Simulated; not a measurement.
C₂H₇ClOSi, SMILES C[SiH](O)CCl: vertical energies of changing the electron count, run with the Python package of the program (0.2.0).

`ip_c2h7closi.py`:
```python
# -*- coding: utf-8 -*-
'''Removing and adding an electron on C2H7ClOSi at fixed geometry.'''

import dft as az


def energy(molecule, charge=0, unpaired=0):
    calc = molecule.calculation().basis(gaussian='def2-SVPD').functional('pbe', dispersion='d4')
    if charge:
        calc = calc.charge(charge)
    if unpaired:
        calc = calc.spin('collinear', total=unpaired)
    return calc.run().report['free_energy_ev']

GEOMETRY = '''
C    -1.32390    0.70640    0.41560
Si    0.38200    0.50570   -0.15730
O     1.43070    0.81840    1.06620
C     0.69040   -1.16690   -0.90580
Cl    0.45920   -2.41410    0.35950
H    -2.07200    0.59820   -0.42180
H    -1.60150    0.06150    1.21560
H    -1.48710    1.78710    0.76580
H     0.65700    1.53010   -1.17130
H     1.45710    0.18930    1.84450
H    -0.14360   -1.39030   -1.64780
H     1.62860   -1.28060   -1.32910
'''


def main():
    system = az.Crystal.molecule()
    for line in GEOMETRY.strip().splitlines():
        symbol, *xyz = line.split()
        system = system.atom(symbol, [float(v) for v in xyz])

    # delta-SCF style differences, no relaxation
    parent = energy(system, 0, 0)
    cation = energy(system, 1, 1)
    print(f'E(N)   = {parent:.5f} eV')
    print(f'E(N-1) = {cation:.5f} eV  (1 unpaired)')
    print(f'vertical ionisation energy {cation - parent:.3f} eV')
    anion = energy(system, -1, 1)
    print(f'E(N+1) = {anion:.5f} eV  (1 unpaired)')
    print(f'vertical electron affinity {parent - anion:.3f} eV' + ('' if anion < parent else ' (unbound in this basis)'))
    print(f'fundamental gap IP - EA = {cation + anion - 2 * parent:.3f} eV')


if __name__ == '__main__':
    main()
```

What does it cost to change the electron count at this fixed geometry?

At this unrelaxed geometry removing an electron costs 9.68 eV and an added one is unbound in this basis (by 0.98 eV).

The output:

```console
$ python ip_c2h7closi.py
E(N)   = -24613.55991 eV
E(N-1) = -24603.87582 eV  (1 unpaired)
vertical ionisation energy 9.684 eV
E(N+1) = -24612.58387 eV  (1 unpaired)
vertical electron affinity -0.976 eV (unbound in this basis)
fundamental gap IP - EA = 10.660 eV
```

Reading the output:
- Total energies depend on the basis set; only differences at equal settings carry meaning.
- The geometry is a force-field or estimated start, not a minimum of this method, and the basis set is short of its limit. All parts are taken at fixed geometry, without zero-point energy. At an unrelaxed start these energies can be a whole eV from those at the minimum, and a small affinity can change sign.
- A negative electron affinity means that the anion is unbound here; its size hangs on the basis and tends to about zero as the basis grows, and so does its part in any gap built on it.
- Timing: 64 s on 1 thread of Arm Neoverse V1, on a shared host, peak memory 0.41 GiB.
